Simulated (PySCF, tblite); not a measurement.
# C₆H₈BrCl: geometry, infrared bands and NMR shifts

Aim: predict the infrared bands and NMR shifts of C₆H₈BrCl (`C=C[C@H]1C[C@@](Cl)(Br)C1`).

The runs use tblite 0.8.0 and PySCF 2.14.0, with density-fitted response routines of our own; the level of theory stands in each step. All values are computed, except where a source is named. Atoms count from 0, in the outputs and in this text.

## Step 1: Starting geometry

16 atoms, charge 0, multiplicity 1; geometry from: force field or distance geometry start.

Bonds of the start (Å): C0–C1 1.36, C1–C2 1.48, C2–C3 1.57, C3–C4 1.57, C4–Cl5 1.78, C4–Br6 1.96, C4–C7 1.56, C7–C2 1.54, C0–H8 1.08, C0–H9 1.09, C1–H10 1.08, C2–H11 1.10, C3–H12 1.08, C3–H13 1.09, C7–H14 1.09, C7–H15 1.10.

## Step 2: Geometry optimisation with GFN2-xTB

What the job is given:

```
{"job": {"kind": "relax", "xc": "GFN2-xTB", "basis": "xTB"}, "charge": 0, "multiplicity": 1}
C      2.581800     0.255000     0.197700
C      1.441700     0.508800    -0.489800
C      0.147400     0.435800     0.215000
C     -1.107700     0.659300    -0.694400
C     -1.828300    -0.439000     0.168200
Cl    -2.807500     0.138200     1.543900
Br    -2.922700    -1.662600    -0.905500
C     -0.402000    -0.980000     0.490600
H      3.544000     0.304900    -0.294500
H      2.563500     0.003200     1.259100
H      1.486000     0.760800    -1.536500
H      0.113100     1.080500     1.103900
H     -0.966200     0.388400    -1.731200
H     -1.540800     1.653500    -0.651000
H     -0.046600    -1.744800    -0.205400
H     -0.263200    -1.352900     1.518500
```

Command:

```console
OMP_NUM_THREADS=1 python probes_run.py task.json out
```

The driver reads the jobs from task.json and runs them one after another.

Output:

```text
step      E/eV     max force
  0    -694.10504    2.729
  1    -694.22915    2.107
  2    -694.28556    0.588
  3    -694.31219    0.468
  4    -694.32899    0.238
  5    -694.33318    0.163
  6    -694.33717    0.138
  7    -694.33986    0.137
  8    -694.34266    0.130
  9    -694.34442    0.105
 10    -694.34578    0.087
 11    -694.34686    0.078
 12    -694.34776    0.098
 13    -694.34853    0.087
 14    -694.34927    0.061
 15    -694.34999    0.069
 16    -694.35071    0.076
 17    -694.35145    0.071
 18    -694.35220    0.065
 19    -694.35299    0.065
 20    -694.35388    0.081
 21    -694.35494    0.102
 22    -694.35620    0.111
 23    -694.35756    0.117
 24    -694.35902    0.112
 25    -694.36077    0.115
 26    -694.36312    0.119
 27    -694.36594    0.162
 28    -694.36871    0.140
 29    -694.37123    0.130
 30    -694.37356    0.130
 31    -694.37599    0.131
 32    -694.37856    0.147
 33    -694.38065    0.092
 34    -694.38188    0.085
 35    -694.38248    0.078
 36    -694.38294    0.108
 37    -694.38370    0.068
 38    -694.38459    0.052
 39    -694.38602    0.077
 40    -694.38749    0.126
 41    -694.38918    0.090
 42    -694.39240    0.196
 43    -694.39511    0.128
 44    -694.39699    0.248
 45    -694.40006    0.130
 46    -694.40250    0.128
 47    -694.40471    0.141
 48    -694.40828    0.132
 49    -694.41071    0.125
 50    -694.41165    0.104
 51    -694.41292    0.088
 52    -694.41374    0.089
 53    -694.41465    0.066
 54    -694.41525    0.066
 55    -694.41626    0.080
 56    -694.41736    0.068
 57    -694.41850    0.074
 58    -694.41939    0.088
 59    -694.41991    0.067
 60    -694.42042    0.056
 61    -694.42083    0.049
 62    -694.42160    0.050
 63    -694.42199    0.055
 64    -694.42252    0.061
 65    -694.42296    0.050
 66    -694.42355    0.051
 67    -694.42420    0.069
 68    -694.42483    0.067
 69    -694.42533    0.046
 70    -694.42571    0.040
 71    -694.42602    0.037
 72    -694.42625    0.033
 73    -694.42642    0.034
 74    -694.42656    0.035
 75    -694.42668    0.033
 76    -694.42678    0.023
 77    -694.42685    0.022
 78    -694.42693    0.018
 79    -694.42700    0.018
 80    -694.42706    0.019
 81    -694.42711    0.019
 82    -694.42719    0.023
 83    -694.42735    0.033
 84    -694.42762    0.039
 85    -694.42794    0.033
 86    -694.42817    0.030
 87    -694.42830    0.024
 88    -694.42842    0.023
 89    -694.42856    0.022
 90    -694.42870    0.022
 91    -694.42882    0.023
 92    -694.42892    0.022
 93    -694.42906    0.028
 94    -694.42927    0.034
 95    -694.42952    0.037
 96    -694.42972    0.039
 97    -694.42983    0.038
 98    -694.42998    0.029
 99    -694.43012    0.024
100    -694.43035    0.026
101    -694.43045    0.022
102    -694.43059    0.029
103    -694.43069    0.025
104    -694.43078    0.025
105    -694.43084    0.024
106    -694.43093    0.023
107    -694.43100    0.016
108    -694.43104    0.011
109    -694.43105    0.010
110    -694.43106    0.009
```

Step by step: (not every step is listed)

```
step  energy from step 0 (eV)  largest force (eV/Å)
   0                   0.0000                2.7290
   1                  -0.1241                2.1072
   2                  -0.1805                0.5877
   3                  -0.2071                0.4684
   4                  -0.2239                0.2378
   5                  -0.2281                0.1631
   6                  -0.2321                0.1379
   7                  -0.2348                0.1370
   8                  -0.2376                0.1301
  17                  -0.2464                0.0707
  26                  -0.2581                0.1190
  35                  -0.2774                0.0782
  44                  -0.2919                0.2478
  53                  -0.3096                0.0660
  62                  -0.3166                0.0502
  71                  -0.3210                0.0365
  80                  -0.3220                0.0193
  89                  -0.3235                0.0220
  98                  -0.3249                0.0287
 105                  -0.3258                0.0238
 106                  -0.3259                0.0230
 107                  -0.3260                0.0163
 108                  -0.3260                0.0108
 109                  -0.3260                0.0104
 110                  -0.3260                0.0091
```

Close pairs (by a distance rule), those that changed most:

```
  bond  before (Å)  after (Å)  change (Å)
 C3–C4       1.571      1.528      -0.043
 C0–C1       1.355      1.320      -0.036
 C4–C7       1.559      1.528      -0.031
 C2–C3       1.566      1.548      -0.018
 C1–C2       1.476      1.491      +0.016
C7–H15       1.102      1.088      -0.014
 C0–H9       1.091      1.078      -0.013
C2–H11       1.099      1.090      -0.009
```

The final coordinates are the input of the step that follows.

## Step 3: Vibrational analysis with GFN2-xTB

What the job is given:

```
{"job": {"kind": "ir", "xc": "GFN2-xTB", "basis": "xTB"}, "charge": 0, "multiplicity": 1}
C      2.600471     0.429341    -0.236989
C      1.366816     0.017332    -0.460388
C      0.209033     0.315947     0.431183
C     -1.024004     0.883583    -0.312856
C     -1.746289    -0.445623    -0.096185
Cl    -3.354236    -0.335947     0.655563
Br    -1.904876    -1.502800    -1.746479
C     -0.621663    -0.931898     0.817143
H      3.408884     0.189428    -0.905313
H      2.853771     1.025117     0.624838
H      1.135063    -0.578945    -1.332812
H      0.529711     0.916493     1.282457
H     -0.857116     1.161476    -1.351657
H     -1.506222     1.709484     0.205703
H     -0.181518    -1.890432     0.550000
H     -0.915424    -0.953612     1.864382
```

Output:

```text
mode    cm-1     km/mol
  1      33.4      1.21
  2      62.9      0.03
  3     185.0      0.16
  4     190.7      3.18
  5     226.8      5.05
  6     316.0      1.88
  7     322.5      1.10
  8     339.6      2.39
  9     364.5      3.90
 10     474.5      0.44
 11     573.7      0.58
 12     662.3      0.83
 13     799.4      7.08
 14     857.9     18.61
 15     860.5      0.30
 16     903.1     12.14
 17     971.7      9.47
 18    1004.0     11.51
 19    1018.6      0.90
 20    1027.3     12.43
 21    1063.1      0.30
 22    1087.9      4.76
 23    1093.0     12.86
 24    1114.4     15.65
 25    1204.2      1.98
 26    1204.6      1.30
 27    1233.4      5.68
 28    1248.7     13.70
 29    1264.2      0.83
 30    1313.2      1.50
 31    1415.9      0.56
 32    1444.8     21.60
 33    1453.9     11.35
 34    1715.1      7.58
 35    2982.8     19.54
 36    3014.8      3.07
 37    3016.2     13.96
 38    3019.2     14.48
 39    3020.1      7.63
 40    3066.4     25.73
 41    3101.1     26.35
 42    3134.0     34.06
```

Which atoms move in the most intense modes:

```
cm⁻¹  km/mol                                   atoms
 858    18.6     C7 17 %, C3 15 %, H15 12 %, C1 11 %
1114    15.7   C4 19 %, H13 16 %, H15 15 %, H12 14 %
1445    21.6  H12 25 %, H13 23 %, H14 23 %, H15 21 %
2983    19.5                                H11 89 %
3019    14.5                      H13 73 %, H15 11 %
3066    25.7                                H10 90 %
3101    26.4                        H9 76 %, H8 19 %
3134    34.1                        H8 73 %, H9 16 %
```

## Step 4: Shielding tensors: PBE0/pcSseg-1

Same as in step 3 but for these lines:

```diff
@@ -1,2 +1,2 @@
-{"job": {"kind": "ir", "xc": "GFN2-xTB", "basis": "xTB"}, "charge": 0, "multiplicity": 1}
+{"job": {"kind": "nmr", "xc": "PBE0", "basis": "pcSseg-1"}, "charge": 0, "multiplicity": 1}
 C      2.600471     0.429341    -0.236989
```

Method: GIAO PBE0/pcSseg-1 NMR shielding, non-relativistic, gas phase.

Output:

```text
coarse grid: 64504 points
cycle   1  E = -3266.6408460042  dE = -1.497e-01  |g| = 8.069e-01  |ddm| = 3.808e+00
cycle   2  E = -3266.6032717500  dE =  3.757e-02  |g| = 7.099e-01  |ddm| = 9.544e-01
cycle   3  E = -3266.6870893856  dE = -8.382e-02  |g| = 2.693e-01  |ddm| = 7.725e-01
cycle   4  E = -3266.7035368815  dE = -1.645e-02  |g| = 7.509e-02  |ddm| = 3.067e-01
cycle   5  E = -3266.7047171350  dE = -1.180e-03  |g| = 1.448e-02  |ddm| = 8.463e-02
cycle   6  E = -3266.7047656075  dE = -4.847e-05  |g| = 5.549e-03  |ddm| = 1.881e-02
cycle   7  E = -3266.7047728425  dE = -7.235e-06  |g| = 1.411e-03  |ddm| = 5.355e-03
final grid: 135048 points
cycle   8  E = -3266.7048086705  dE =  5.563e-07  |g| = 2.202e-03  |ddm| = 4.434e-03
cycle   9  E = -3266.7048067017  dE =  1.969e-06  |g| = 3.598e-03  |ddm| = 4.860e-03
cycle  10  E = -3266.7048098793  dE = -3.178e-06  |g| = 2.203e-04  |ddm| = 2.901e-03
cycle  11  E = -3266.7048098918  dE = -1.252e-08  |g| = 3.323e-05  |ddm| = 2.614e-04
cycle  12  E = -3266.7048098920  dE = -1.846e-10  |g| = 1.004e-05  |ddm| = 3.736e-05
converged SCF energy = -3266.7048098920

GIAO shielding tensors (ppm)
atom      isotropic    diamagn.    paramagn.     s11        s22        s33       span
  0 C       66.127     252.294    -186.166    -43.569     84.304    157.647    201.217
  1 C       35.209     253.346    -218.137    -87.707     47.647    145.688    233.395
  2 C      151.822     245.588     -93.766    142.325    146.399    166.744     24.419
  3 C      128.786     245.830    -117.044    100.416    118.979    166.962     66.546
  4 C       88.139     245.878    -157.739     61.845     78.930    123.640     61.795
  5 Cl     557.338    1145.337    -587.999    272.913    449.762    949.338    676.425
  6 Br    1610.939    3120.843   -1509.904    878.733   1099.349   2854.734   1976.001
  7 C      128.876     245.824    -116.948    100.668    118.943    167.018     66.350
  8 H       26.428      28.253      -1.825     23.353     25.024     30.906      7.553
  9 H       26.438      30.452      -4.014     22.901     25.404     31.007      8.106
 10 H       24.906      30.188      -5.282     21.518     22.277     30.921      9.402
 11 H       29.021      31.895      -2.874     24.399     28.633     34.032      9.633
 12 H       28.606      29.008      -0.402     25.645     27.783     32.391      6.746
 13 H       28.212      29.434      -1.223     25.005     27.721     31.909      6.904
 14 H       28.614      29.011      -0.397     25.670     27.763     32.407      6.737
 15 H       28.217      29.436      -1.219     24.998     27.739     31.913      6.915
```

Wall time 38 s (1 thread of INTEL XEON PLATINUM 8581C at 2.10GHz, shared host); peak memory 0.99 GiB.

The references, computed at this level on geometries of the same kind, shield at (ppm): 1H TMS 31.72, 13C TMS 186.9, 35Cl HCl 950, 79Br HBr 2622. Their shielding less the atom's gives the shift. The references are single molecules in the gas phase. Atoms listed in one row are averaged.

```
   atoms                                       environment  σ (ppm)  δ (ppm)  δ scaled to CDCl3
      C1                                         alkene CH     35.2    151.7              146.2
      C0                              terminal =CH2 carbon     66.1    120.8              116.0
      C4  fully substituted sp3 carbon bonded to Br and Cl     88.1     98.8               79.7
  C3, C7                                 sp3 CH2 in a ring    128.8     58.1               54.8
      C2                                    allylic sp3 CH    151.8     35.1               32.3
     H10                          hydrogen on an alkene CH    24.91     6.81               6.53
      H8                hydrogen on a terminal =CH2 carbon    26.43     5.29               5.09
      H9                hydrogen on a terminal =CH2 carbon    26.44     5.28               5.08
H13, H15                  hydrogen on an sp3 CH2 in a ring    28.21     3.50               3.41
H12, H14                  hydrogen on an sp3 CH2 in a ring    28.61     3.11               3.03
     H11                     hydrogen on an allylic sp3 CH    29.02     2.70               2.65
     Cl5                              chlorine bonded to C      557      392                  –
     Br6                               bromine bonded to C     1611     1011                  –
```

The scaled column applies a straight-line fit of computed shieldings to shifts measured in CDCl3, with any fitted terms for Cl, Br or S neighbours (root-mean-square error 0.16 ppm for H, 1.9 ppm for C).

The run also stored atomic charges by several schemes (e):

```
 atoms  Mulliken    IAO  Hirshfeld  ESP fit
    C0     -0.13  -0.32      -0.10    -0.47
    C1     -0.13  -0.14      -0.04    -0.11
    C2     -0.37  -0.11      -0.02    -0.03
C3, C7      0.08  -0.27      -0.08    -0.04
    C4     -0.46   0.00       0.07    -0.31
   Cl5     -0.03  -0.07      -0.06    -0.03
   Br6     -0.05  -0.05      -0.03    -0.01
```

Mayer bond orders: C0–C1 1.99, C1–C2 0.97, C2–C3 0.99, C3–C4 0.88, C4–Cl5 1.05, C4–Br6 1.02, C4–C7 0.88, C7–C2 0.99.

Ring of atoms C2, C3, C4, C7: NICS(0) -0.3, NICS(1) -0.2, NICS(1)zz 2.9 ppm (means of both faces).

## Step 5: Summary of results

| quantity | value |
| --- | --- |
| strongest single infrared mode (GFN2-xTB) | 3134 cm⁻¹, 34 km/mol |
| zero-point energy (GFN2-xTB) | 76.3 kcal/mol |
| 13C shifts against TMS (PBE0/pcSseg-1, means over atoms taken as alike) | 151.7, 120.8, 98.8, 58.1, 35.1 ppm |
| 1H shifts against TMS (PBE0/pcSseg-1, means over atoms taken as alike) | 6.81, 5.29, 5.28, 3.50, 3.11, 2.70 ppm |
| 35Cl shifts against HCl (PBE0/pcSseg-1) | 392 ppm |
| 79Br shifts against HBr (PBE0/pcSseg-1) | 1011 ppm |

The optimisation took 110 steps and gained 0.326 eV; among the close pairs (by a distance rule), C3–C4 changed most, from 1.571 to 1.528 Å. No mode is imaginary among the 42: a minimum at this level. The strongest single mode, at 3134 cm⁻¹, moves mainly H8. GFN2-xTB is a fitted tight-binding method: band positions and strengths are rough. Its intensities can rank the bands wrongly. C4 stands next to heavy halogen, whose spin-orbit shielding this run leaves out, so the computed shift lies too far downfield, most of all for carbon beside Br or I. The most deshielded carbon is C1 (alkene CH), at 151.7 ppm: the olefinic region. The most deshielded hydrogen is H10 (hydrogen on an alkene CH), at 6.81 ppm: attached to an sp2 carbon and in the plane of the double bond. At PBE0/pcSseg-1: The largest span, 1976 ppm, is at Br6, where the paramagnetic term is -1510 ppm. Spin-orbit coupling is left out, which matters for shieldings and couplings at and beside the heavy atoms.

Hardware for the timed runs behind this: one thread of Intel Xeon Platinum 8581C. The machines were shared with other jobs.
